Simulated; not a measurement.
# CuB2: a trial structure relaxed, part 2 of 2

Aim: relax CuB2 from this start, ThSi2 type (I4_1/amd, No. 141), and see where it ends.

DFT PBE, scalar-relativistic, plane waves, PAW.

### Step 4. The relaxation

input.yaml reads:

```yaml
crystal:
  lattice:
    - [-1.5877795161, 1.5877795161, 5.0522450613]
    - [1.5877795161, -1.5877795161, 5.0522450613]
    - [1.5877795161, 1.5877795161, -5.0522450613]
  atoms:
    - { symbol: Cu, position: [0.0, 0.0, 0.0] }
    - { symbol: Cu, position: [0.75, 0.25, 0.5] }
    - { symbol: B, position: [0.4151943457, 0.4151943457, 0.0] }
    - { symbol: B, position: [0.1651943457, 0.6651943457, 0.5] }
    - { symbol: B, position: [0.3348056543, 0.8348056543, 0.5] }
    - { symbol: B, position: [0.5848056543, 0.5848056543, 0.0] }
basis:
  ecutwfc: 420
kpoints:
  mp_grid: { grid: [16, 16, 16] }
hamiltonian:
  xc: pbe
scf:
  occupations: { method: gaussian, width: 0.1 }
output:
  forces: true
  stress: true
  eigenvalues: true
relax:
  adjacent_minimum: "off"
  f_tol: 0.01
  max_steps: 80
  cell: { stress_tol: 0.05 }
```

The run is started by

```console
> dft run input.yaml --threads 1 --pin off --max-ram 2560MiB --backend cpu --events-out ev --progress --plain --runs-dir out
```

Standard output:

```text
Warning: RAYON_NUM_THREADS=1 ignored (pool sized by the plan → 1); use --threads N
basis.fft_grid_basis auto: the FFT boxes are laid along the combinations [[1, 0, 1], [0, 1, 1], [0, 0, 1]] of the cell's own vectors, 3.176, 3.176 and 5.529 Å long. The dense box has 24×24×40 points. Along the cell's own vectors, as sized, it would have 40×40×40, 2.78 times as many. Of the 16 symmetry operations that the crystal satisfies within crystal.symmetry.tolerance (time reversal apart; of a slab, those that keep its plane) the dense box along the cell's own vectors carries 16, and the one as laid loses 12 of those. basis.fft_grid_basis: typed keeps the cell's own vectors: state it where this run's energies or levels are differenced outside the engine with another run's, or held beside a run that keeps those vectors.
Engine: dft, x86_64-unknown-linux-gnu
Pseudopotentials: kind: paw
Pseudopotential: Cu, paw, valence charge 19, recommended cutoff 420 eV (normal), Cu.paw
Pseudopotential: B, paw, valence charge 3, recommended cutoff 420 eV (normal), B.paw
Functional definition: PBE
  parameter kappa = 0.804
  parameter beta = 0.06672455060314922
  exchange = pbe_x(kappa = kappa, mu = beta*pi^2/3)
  correlation = pbe_c(beta = beta)
Crystal: 6 atoms, lattice volume = 50.948 Å³
Basis set: ecut = 420 eV, 1005 PW (Γ), FFT grids on a1+a3, a2+a3, a3, exchange–correlation on 48×48×80 points (8 copies of the dense FFT grid, shifted against one another)
Bands: 31, of which v1, the nominal top of the filled ones, is band 25 counted from 1 (24 counted from 0)
Symmetry: 16 space group operations
Space group: I41/amd (ITA 141), of the structure as read, at distance tolerance 3.7e-5 Å
k-points: 349 of 4096
Non-local potential: Cu, projectors of the file, l = 0: 3, l = 1: 2, l = 2: 3, l = 3: 1
Non-local potential: B, projectors of the file, l = 0: 2, l = 1: 2, l = 2: 1
PAW form: soft (Blöchl's): semilocal exchange-correlation on the pseudo side does not see the compensation charge
PAW one-centre angular grid: Cu, 590 points (default); XC on 64 Gauss nodes
PAW one-centre angular grid: B, 110 points (default); XC on 64 Gauss nodes
Initial density: superposition of atomic densities (neutral atoms: chi_scale 0, normalization atom), corrected by the library's trained network
Initial wavefunctions: pseudopotential atomic-orbital guess
Functional: x = pbe(κ = 0.804, μ = 0.2195149727645171), c = pbe(β = 0.06672455060314922)
SCF iter   1: F=—  HF=-13871.605762 eV  |F-HF|=—  |Δ(HF+E_count)|=         —  Δρ=8.98e-3  dr2=2.39e-2  ethr=1.77e-3  ⟨swp⟩=5.5  Hψ=39459  notcnv=0  defer=62
preconditioner: auto → Kerker (q_TF=auto, 2.720 Å⁻¹)  [metal: Δε(μ)=0.028 eV  Ē_g=9.028 eV  σ=0.100 eV  W_gap=0.15  n_scr=20 (ndim 8)  ℏωp=30.3 eV  f_vac=0.000  D(μ)=1.31/eV (n_scr^D=10)]
SCF iter   2: F=—  HF=-13871.600931 eV  |F-HF|=—  |Δ(HF+E_count)|=   4.83e-3  Δρ=3.25e-3  dr2=3.28e-3  ethr=4.78e-5  ⟨swp⟩=2.5  Hψ=19178  notcnv=0  defer=73
SCF iter   3: F=—  HF=-13871.599869 eV  |F-HF|=—  |Δ(HF+E_count)|=   1.06e-3  Δρ=1.70e-3  dr2=1.15e-3  ethr=6.55e-6  ⟨swp⟩=2.9  Hψ=17048  notcnv=0  defer=73
SCF iter   4: F=—  HF=-13871.599632 eV  |F-HF|=—  |Δ(HF+E_count)|=   2.36e-4  Δρ=3.54e-4  dr2=6.14e-5  ethr=2.30e-6  ⟨swp⟩=2.6  Hψ=15911  notcnv=0  defer=73
SCF iter   5: F=—  HF=-13871.599644 eV  |F-HF|=—  |Δ(HF+E_count)|=   1.19e-5  Δρ=9.60e-5  dr2=4.98e-6  ethr=1.23e-7  ⟨swp⟩=2.0  Hψ=15517  notcnv=0  defer=73
SCF iter   6: F=—  HF=-13871.599644 eV  |F-HF|=—  |Δ(HF+E_count)|=   3.64e-8  Δρ=2.41e-5  dr2=2.90e-7  ethr=9.96e-9  ⟨swp⟩=2.1  Hψ=14385  notcnv=0  defer=73
SCF iter   7: F=-13871.599644 eV  HF=-13871.599645 eV  |F-HF|=2.74e-8  |Δ(HF+E_count)|=   6.82e-8  Δρ=1.04e-5  dr2=4.08e-8  ethr=2.00e-10  ⟨swp⟩=7.4  Hψ=44849  notcnv=0
SCF 1 converged in 7 iterations: F = -13871.599644 eV  dr2 = 4.08e-8
relax step   1: F+E_penalty+E_count = -13871.59964447 eV  Δ(F+E_penalty+E_count) = +0.000e0 eV  max|allowed force component| = 9.711e-3 eV/Å  Δτ_max = 0.0000 Å  P = +0.022 GPa  Ω = 50.948 Å³  (7 SCF iters, dr2 threshold 1.00e-7 eV, accepted)
Crystal: 6 atoms, lattice volume = 50.964 Å³
Initial density: handed on by an earlier stage of this run
Initial wavefunctions: those handed on with the density
iter 1 solved again at ethr=6.96e-8 eV; its pass at ethr=3.10e-3 eV (dr2=3.48e-5 eV) is discarded
SCF iter   1: F=—  HF=-13871.599911 eV  |F-HF|=—  |Δ(HF+E_count)|=         —  Δρ=2.59e-4  dr2=3.26e-5  ethr=6.96e-8  ⟨swp⟩=2.0  Hψ=48163  notcnv=0
preconditioner: auto → Kerker (q_TF=auto, 2.720 Å⁻¹)  [metal: Δε(μ)=0.007 eV  Ē_g=9.055 eV  σ=0.100 eV  W_gap=0.04  n_scr=12 (ndim 8)  ℏωp=30.3 eV  f_vac=0.000  D(μ)=1.30/eV (n_scr^D=10)]
SCF iter   2: F=—  HF=-13871.599918 eV  |F-HF|=—  |Δ(HF+E_count)|=   6.79e-6  Δρ=1.17e-4  dr2=7.86e-6  ethr=6.52e-8  ⟨swp⟩=1.0  Hψ=10825  notcnv=0
SCF iter   3: F=—  HF=-13871.599916 eV  |F-HF|=—  |Δ(HF+E_count)|=   1.56e-6  Δρ=8.29e-5  dr2=3.21e-6  ethr=1.57e-8  ⟨swp⟩=2.1  Hψ=16209  notcnv=0
iter 4 did not close the SCF: its close was put off for the readings that it lacked (scf_convergence_deferred on its scf_iter line)
SCF iter   4: F=-13871.599915 eV  HF=-13871.599915 eV  |F-HF|=3.25e-8  |Δ(HF+E_count)|=   6.60e-7  Δρ=1.11e-5  dr2=6.53e-8  ethr=6.42e-9  ⟨swp⟩=2.1  Hψ=14276  notcnv=0
iter 5 did not close the SCF: its close was put off for the readings that it lacked (scf_convergence_deferred on its scf_iter line)
SCF iter   5: F=-13871.599915 eV  HF=-13871.599915 eV  |F-HF|=2.36e-8  |Δ(HF+E_count)|=  1.26e-10  Δρ=6.18e-6  dr2=1.51e-8  ethr=1.31e-10  ⟨swp⟩=2.0  Hψ=16561  notcnv=0
SCF iter   6: F=-13871.599915 eV  HF=-13871.599915 eV  |F-HF|=2.84e-10  |Δ(HF+E_count)|=  1.89e-10  Δρ=8.69e-7  dr2=4.25e-10  ethr=3.02e-11  ⟨swp⟩=1.8  Hψ=30133  notcnv=0
SCF 2 converged in 6 iterations: F = -13871.599915 eV  dr2 = 4.25e-10
relax step   2: F+E_penalty+E_count = -13871.59991546 eV  Δ(F+E_penalty+E_count) = -2.710e-4 eV  max|allowed force component| = 6.668e-3 eV/Å  Δτ_max = 0.0006 Å  P = +0.001 GPa  Ω = 50.964 Å³  energy of the carried Pulay correction = -1.004e-5 eV  (6 SCF iters, dr2 threshold 6.00e-7 eV, accepted)
Crystal: 6 atoms, lattice volume = 50.971 Å³
iter 1 solved again at ethr=3.08e-8 eV; its pass at ethr=3.10e-3 eV (dr2=1.54e-5 eV) is discarded
SCF iter   1: F=—  HF=-13871.599993 eV  |F-HF|=—  |Δ(HF+E_count)|=         —  Δρ=1.78e-4  dr2=1.39e-5  ethr=3.08e-8  ⟨swp⟩=2.2  Hψ=48256  notcnv=0
preconditioner: auto → Kerker (q_TF=auto, 2.720 Å⁻¹)  [metal: Δε(μ)=0.015 eV  Ē_g=9.053 eV  σ=0.100 eV  W_gap=0.08  n_scr=12 (ndim 8)  ℏωp=30.3 eV  f_vac=0.000  D(μ)=1.30/eV (n_scr^D=10)]
SCF iter   2: F=—  HF=-13871.600003 eV  |F-HF|=—  |Δ(HF+E_count)|=   9.47e-6  Δρ=9.16e-5  dr2=3.90e-6  ethr=2.78e-8  ⟨swp⟩=1.0  Hψ=10821  notcnv=0
SCF iter   3: F=—  HF=-13871.600002 eV  |F-HF|=—  |Δ(HF+E_count)|=   5.02e-7  Δρ=5.71e-5  dr2=1.38e-6  ethr=7.81e-9  ⟨swp⟩=2.0  Hψ=15857  notcnv=0
iter 4 did not close the SCF: its close was put off for the readings that it lacked (scf_convergence_deferred on its scf_iter line)
SCF iter   4: F=-13871.600002 eV  HF=-13871.600002 eV  |F-HF|=1.82e-8  |Δ(HF+E_count)|=   3.18e-7  Δρ=8.09e-6  dr2=3.48e-8  ethr=2.76e-9  ⟨swp⟩=2.1  Hψ=14577  notcnv=0
iter 5 did not close the SCF: its close was put off for the readings that it lacked (scf_convergence_deferred on its scf_iter line)
SCF iter   5: F=-13871.600002 eV  HF=-13871.600002 eV  |F-HF|=1.29e-8  |Δ(HF+E_count)|=   3.76e-9  Δρ=4.72e-6  dr2=8.47e-9  ethr=6.95e-11  ⟨swp⟩=2.0  Hψ=16581  notcnv=0
SCF iter   6: F=-13871.600002 eV  HF=-13871.600002 eV  |F-HF|=1.13e-10  |Δ(HF+E_count)|=   1.12e-9  Δρ=6.02e-7  dr2=2.08e-10  ethr=1.69e-11  ⟨swp⟩=2.1  Hψ=33607  notcnv=0
SCF 3 converged in 6 iterations: F = -13871.600002 eV  dr2 = 2.08e-10
relax step   3: F+E_penalty+E_count = -13871.60000200 eV  Δ(F+E_penalty+E_count) = -8.654e-5 eV  max|allowed force component| = 1.981e-3 eV/Å  Δτ_max = 0.0007 Å  P = +0.009 GPa  Ω = 50.971 Å³  energy of the carried Pulay correction = -7.677e-6 eV  (6 SCF iters, dr2 threshold 1.65e-7 eV, accepted)
Initial wavefunctions: pseudopotential atomic-orbital guess (no wavefunctions were taken with the density)
iter 1 solved again at ethr=6.50e-9 eV; its pass at ethr=3.10e-3 eV (dr2=3.25e-6 eV) is discarded
SCF iter   1: F=—  HF=-13871.600003 eV  |F-HF|=—  |Δ(HF+E_count)|=         —  Δρ=8.93e-6  dr2=4.45e-9  ethr=6.50e-9  ⟨swp⟩=3.9  Hψ=72116  notcnv=0
preconditioner: auto → Kerker (q_TF=auto, 2.720 Å⁻¹)  [metal: Δε(μ)=0.015 eV  Ē_g=9.052 eV  σ=0.100 eV  W_gap=0.08  n_scr=12 (ndim 8)  ℏωp=30.3 eV  f_vac=0.000  D(μ)=1.30/eV (n_scr^D=10)]
SCF iter   2: F=—  HF=-13871.600014 eV  |F-HF|=—  |Δ(HF+E_count)|=   1.05e-5  Δρ=4.89e-6  dr2=1.60e-9  ethr=8.90e-12  ⟨swp⟩=2.1  Hψ=18391  notcnv=0
SCF iter   3: F=—  HF=-13871.600014 eV  |F-HF|=—  |Δ(HF+E_count)|=   6.18e-9  Δρ=7.82e-7  dr2=1.13e-10  ethr=3.20e-12  ⟨swp⟩=2.0  Hψ=16717  notcnv=0
iter 4 did not close the SCF: its close was put off for the readings that it lacked (scf_convergence_deferred on its scf_iter line)
SCF iter   4: F=-13871.600014 eV  HF=-13871.600014 eV  |F-HF|=1.09e-11  |Δ(HF+E_count)|=  7.28e-12  Δρ=1.80e-7  dr2=1.41e-11  ethr=1.00e-12  ⟨swp⟩=2.5  Hψ=16011  notcnv=0
iter 5 did not close the SCF: its close was put off for the readings that it lacked (scf_convergence_deferred on its scf_iter line)
SCF iter   5: F=-13871.600014 eV  HF=-13871.600014 eV  |F-HF|=1.82e-12  |Δ(HF+E_count)|=    0.00e0  Δρ=6.14e-8  dr2=1.58e-12  ethr=1.00e-12  ⟨swp⟩=1.0  Hψ=10819  notcnv=0
iter 6 did not close the SCF: its close was put off for the readings that it lacked (scf_convergence_deferred on its scf_iter line)
SCF iter   6: F=-13871.600014 eV  HF=-13871.600014 eV  |F-HF|=1.82e-12  |Δ(HF+E_count)|=  1.82e-12  Δρ=1.49e-8  dr2=7.63e-14  ethr=1.00e-12  ⟨swp⟩=1.0  Hψ=10819  notcnv=0
iter 7 did not close the SCF: its close was put off for the readings that it lacked (scf_convergence_deferred on its scf_iter line)
SCF iter   7: F=-13871.600014 eV  HF=-13871.600014 eV  |F-HF|=1.82e-12  |Δ(HF+E_count)|=  1.82e-12  Δρ=5.11e-9  dr2=1.25e-14  ethr=1.00e-12  ⟨swp⟩=1.0  Hψ=10819  notcnv=0
SCF iter   8: F=-13871.600014 eV  HF=-13871.600014 eV  |F-HF|=1.82e-12  |Δ(HF+E_count)|=  1.82e-12  Δρ=1.24e-9  dr2=4.81e-16  ethr=1.00e-12  ⟨swp⟩=1.2  Hψ=24023  notcnv=0
SCF 4 converged in 8 iterations: F = -13871.600014 eV  dr2 = 4.81e-16
relax step   4: F+E_penalty+E_count = -13871.60001391 eV  Δ(F+E_penalty+E_count) = -1.191e-5 eV  max|allowed force component| = 2.063e-3 eV/Å  Δτ_max = 0.0000 Å  P = +0.009 GPa  Ω = 50.971 Å³  stress off target by 1.37e-2 GPa  SCF on the basis re-selected at this cell (its energy is not comparable with the rows above)  (8 SCF iters)
basis re-selected at this cell: Δ(F+E_penalty+E_count) = -1.191e-5 eV, ΔP = -0.000 GPa vs the last step (what re-selecting the basis moved, of the pressure what is left beyond the Pulay correction that the steps carried, after the strain that the cell walked since its last selection, with what the two solves' SCF thresholds leave and, on support functions, any second-order correction that the steps lacked; it is no measure of the basis error at this ecutwfc). This SCF's stress stands 1.37e-2 GPa from its target on what of the cell is left free (relax.cell.stress_tol is 5.00e-2 GPa) and its largest allowed force component is 2.06e-3 eV/Å (relax.f_tol is 1.00e-2 eV/Å): within both
SCF converged after 8 iterations
Free energy (F): -13871.600014 eV
Harris-Foulkes:  -13871.600014 eV  (|F-HF|=1.82e-12)
Internal energy: -13871.593523 eV  (E = F + TS)
E sigma→0 (E₀):  -13871.596768 eV
Entropy (-TS):   -0.006491 eV (-1.082 meV/atom)
Fermi energy:    13.685689 eV
--- Per-component energies (eV) ---
  E_band       = -769.041293
  E_kinetic    = 789.205058
  E_local      = -9759.876878  (includes V_loc(G=0)·N_el)
  E_nonlocal   = 833.715300
  E_hartree    = 4335.611683
  E_xc         = -306.133833
  E_vxc        = -381.826691  (∫ρ·V_xc dr)
  E_paw        = -3644.178861  (= ΣΔE_a)
  E_vpaw       = -921.482029  (= ΣTr[D̂ρ^β])
  E_aug_tail   = 0.000583  (compensation charges beyond the density's cutoff)
  E_ewald      = -6119.936574
  E_smearing   = -0.006491  (= −TS)
  E_closure    = -0.000000  (closes the sum)
  Σ components = -13871.600014   (vs F -13871.600014, Δ=0.00e0)
--- Forces (eV/Å), atoms counted from 1 ---
  atom   1  Cu    -0.00000000    -0.00000000     0.00000000
  atom   2  Cu    -0.00000000    -0.00000000     0.00000000
  atom   3  B      0.00000000     0.00000000    -0.00206261
  atom   4  B      0.00000000    -0.00000000    -0.00206261
  atom   5  B      0.00000000     0.00000000     0.00206261
  atom   6  B     -0.00000000    -0.00000000     0.00206261
  max |Σ_I F_I| component: 8.33e-17 eV/Å
--- Stress (GPa, compression-positive) ---
        0.006235       0.000000       0.000000
        0.000000       0.006235      -0.000000
        0.000000      -0.000000       0.013704
  P = ⅓ Tr σ = 0.0087 GPa (0.087 kbar)
--- Band table (eV; the first three rows and the last of 349) ---
  k-point 0: bands = ["-99.4438", "-99.4430", "-56.9667", "-56.9548", "-56.7584", "-56.7584", "-56.7571", "-56.7571", "-0.1862", "4.3359", "4.4867", "9.3954", "9.3954", "9.5441", "9.6206", "9.6206", "9.7576", "9.8189", "10.5099", "10.6958", "11.0376", "11.9021", "11.9021", "13.5714", "13.5714", "14.5189", "17.4847", "18.1034", "18.9733", "19.5564", "21.0029"]
  k-point 1: bands = ["-99.4438", "-99.4430", "-56.9666", "-56.9549", "-56.7585", "-56.7585", "-56.7573", "-56.7573", "-0.0895", "4.3833", "4.5774", "9.0905", "9.1857", "9.4368", "9.5858", "9.7810", "9.8581", "9.8908", "10.4616", "10.6592", "11.0257", "11.7928", "11.9169", "13.2815", "13.3408", "14.6501", "17.8385", "18.3661", "19.3431", "19.9758", "20.7014"]
  k-point 2: bands = ["-99.4438", "-99.4430", "-56.9662", "-56.9552", "-56.7588", "-56.7588", "-56.7577", "-56.7577", "0.1979", "4.5217", "4.8387", "8.6583", "8.6753", "9.0723", "9.5203", "9.9945", "9.9954", "10.0691", "10.3083", "10.5310", "11.0298", "11.5295", "11.9575", "12.8091", "12.8442", "14.7200", "18.7231", "19.0449", "19.9935", "20.1303", "20.3603"]
  k-point 348: bands = ["-99.4434", "-99.4434", "-56.9608", "-56.9608", "-56.7591", "-56.7591", "-56.7564", "-56.7564", "1.0317", "1.0317", "8.5871", "8.5871", "9.2672", "9.2672", "9.4667", "9.4667", "10.1825", "10.1825", "10.6023", "10.6023", "10.7043", "10.7043", "12.1827", "12.1827", "15.7080", "15.7080", "17.5526", "17.5526", "18.0320", "18.0320", "20.0855"]
--- Relaxed structure (3 steps of the walk, 3 accepted, 1 SCFs on fresh bases) ---
  F+E_penalty+E_count = -13871.60001391 eV   max|allowed force component| = 2.063e-3 eV/Å   (the final SCF, on the basis selected at the relaxed cell)
  cell:  # Å, volume = 50.9711 Å³
    - [-1.5900555762665984, 1.5900555762665984, 5.040099414030132]
    - [1.5900555762665984, -1.5900555762665984, 5.040099414030132]
    - [1.5900555762665984, 1.5900555762665984, -5.040099414030132]
  atoms:
    - { symbol: Cu, position: [5.364952408932265e-21, 5.36495240893225e-21, -3.012684252720195e-35] }
    - { symbol: Cu, position: [0.75, 0.24999999999999994, 0.49999999999999994] }
    - { symbol: B, position: [0.41506410454352144, 0.41506410454352144, 1.0165416012095696e-35] }
    - { symbol: B, position: [0.1650641045435215, 0.6650641045435215, 0.49999999999999994] }
    - { symbol: B, position: [0.3349358954564785, 0.8349358954564785, 0.5] }
    - { symbol: B, position: [0.5849358954564785, 0.5849358954564785, 3.4424264784820345e-35] }
```

It took 61 s on 1 thread of Intel Xeon 6975P-C (Granite Rapids), shared host; peak memory 0.72 GiB.

Relaxation path:

```csv
step,E - E(step 1) (eV/cell),largest force component (eV/Å),pressure (GPa),volume (Å³)
1,0.0000,0.0097,0.02,50.95
2,-0.0003,0.0067,0.00,50.96
3,-0.0004,0.0020,0.01,50.97
4,-0.0004,0.0021,0.01,50.97
```

Step 1 is the start. Step 4 repeats the geometry before it on a plane-wave basis chosen anew for that cell, so its energy need not be comparable with the rows above.

Lengths and angles in the start's conventional setting:

|  | before | after | change |
| --- | --- | --- | --- |
| a (Å) | 3.176 | 3.180 | +0.1 % |
| b (Å) | 3.176 | 3.180 | +0.1 % |
| c (Å) | 10.104 | 10.080 | -0.2 % |
| volume (Å³/atom) | 8.49 | 8.50 | 0.0 % |
| shortest distance (Å) | 1.714 | 1.712 | -0.1 % |
| space group (0.01 Å) | I4_1/amd | I4_1/amd | same |

Forces and stress were held to the start's 16 operations: a distortion of lower symmetry was not tested.

### Step 5. Changed: scf.algorithm direct_min

input.yaml reads:

```yaml
crystal:
  lattice:
    - [-1.5900555763, 1.5900555763, 5.040099414]
    - [1.5900555763, -1.5900555763, 5.040099414]
    - [1.5900555763, 1.5900555763, -5.040099414]
  atoms:
    - { symbol: Cu, position: [0.0, 0.0, 0.0] }
    - { symbol: Cu, position: [0.75, 0.25, 0.5] }
    - { symbol: B, position: [0.4150641045, 0.4150641045, 0.0] }
    - { symbol: B, position: [0.1650641045, 0.6650641045, 0.5] }
    - { symbol: B, position: [0.3349358955, 0.8349358955, 0.5] }
    - { symbol: B, position: [0.5849358955, 0.5849358955, 0.0] }
basis:
  ecutwfc: 420
kpoints:
  mp_grid: { grid: [16, 16, 16] }
hamiltonian:
  xc: pbe
scf:
  occupations: { method: gaussian, width: 0.1 }
  algorithm: direct_min
output:
  forces: true
  eigenvalues: true
  stress: true
```

The run is started by

```console
> dft run input.yaml --threads 1 --pin off --max-ram 2560MiB --backend cpu --events-out ev --progress --plain --runs-dir out
```

Standard output, cut to the lines that bear on the results:

```text
Warning: RAYON_NUM_THREADS=1 ignored (pool sized by the plan → 1); use --threads N
[...]
[... 4 set-up lines as earlier in the session ...]
[...]
Crystal: 6 atoms, lattice volume = 50.971 Å³
Basis set: ecut = 420 eV, 1005 PW (Γ), FFT grids on a1+a3, a2+a3, a3, exchange–correlation on 48×48×80 points (8 copies of the dense FFT grid, shifted against one another)
Bands: 31, of which v1, the nominal top of the filled ones, is band 25 counted from 1 (24 counted from 0)
[... 2 set-up lines as earlier in the session ...]
k-points: 349 of 4096
[...]
SCF converged after 5 iterations
Stability not checked: this state was not tested for a lower state beside it, because a direct minimisation reached the state, and no test of it is asked (direct_minimisation; see scf.lower_state_search)
Free energy (F): -13871.600014 eV
[...]
E sigma→0 (E₀):  -13871.596768 eV
Entropy (-TS):   -0.006491 eV (-1.082 meV/atom)
Fermi energy:    13.685709 eV
[...]
--- Forces (eV/Å), atoms counted from 1 ---
  atom   1  Cu    -0.00000000    -0.00000000     0.00000000
  atom   2  Cu     0.00000000     0.00000000    -0.00000000
  atom   3  B     -0.00000000     0.00000000    -0.00205869
  atom   4  B      0.00000000    -0.00000000    -0.00205869
  atom   5  B      0.00000000     0.00000000     0.00205869
  atom   6  B     -0.00000000    -0.00000000     0.00205869
[...]
--- Stress (GPa, compression-positive) ---
        0.005618      -0.000000      -0.000000
       -0.000000       0.005618       0.000000
       -0.000000       0.000000       0.013209
  P = ⅓ Tr σ = 0.0081 GPa (0.081 kbar)
--- Band table (eV; the first three rows and the last of 349) ---
[...]
```

Run time: 50 s. Hardware: 1 thread of Intel Xeon 6975P-C (Granite Rapids), shared host; peak memory 1.6 GiB.

```tsv
run	ending	energy change	pressure (GPa)	gap (eV)	force (eV/Å)	cycles	time
step 4	converged	0	0.0	0.00	0.00	-	61 s
variant	converged	0.0 meV/atom	0.0	0.00	0.00	5	50 s
```

With the changed solver the energy agrees within 0.5 meV/atom.

### Step 6. Results

What follows sums up all 2 parts. Changes of volume or cell count from the first structure of part 1.

Formation energies count from the elements, computed with the same settings in runs not shown here.

```
                          quantity                                                                       value
               cell (conventional)  a = 3.180 Å, b = 3.180 Å, c = 10.080 Å, α = 90.00°, β = 90.00°, γ = 90.00°
                       space group                                                          I4_1/amd (No. 141)
                            volume                                                                8.50 Å³/atom
                   gap on the mesh                                                                none (metal)
formation energy from the elements                                                              +0.402 eV/atom
```

**Reading.** The space group stayed I4_1/amd, and from the first guess the volume went from 8.68 to 8.50 Å³/atom. The formation energy of +0.40 eV/atom is positive, so the elements lie lower than this structure; another structure of the compound can lie lower.
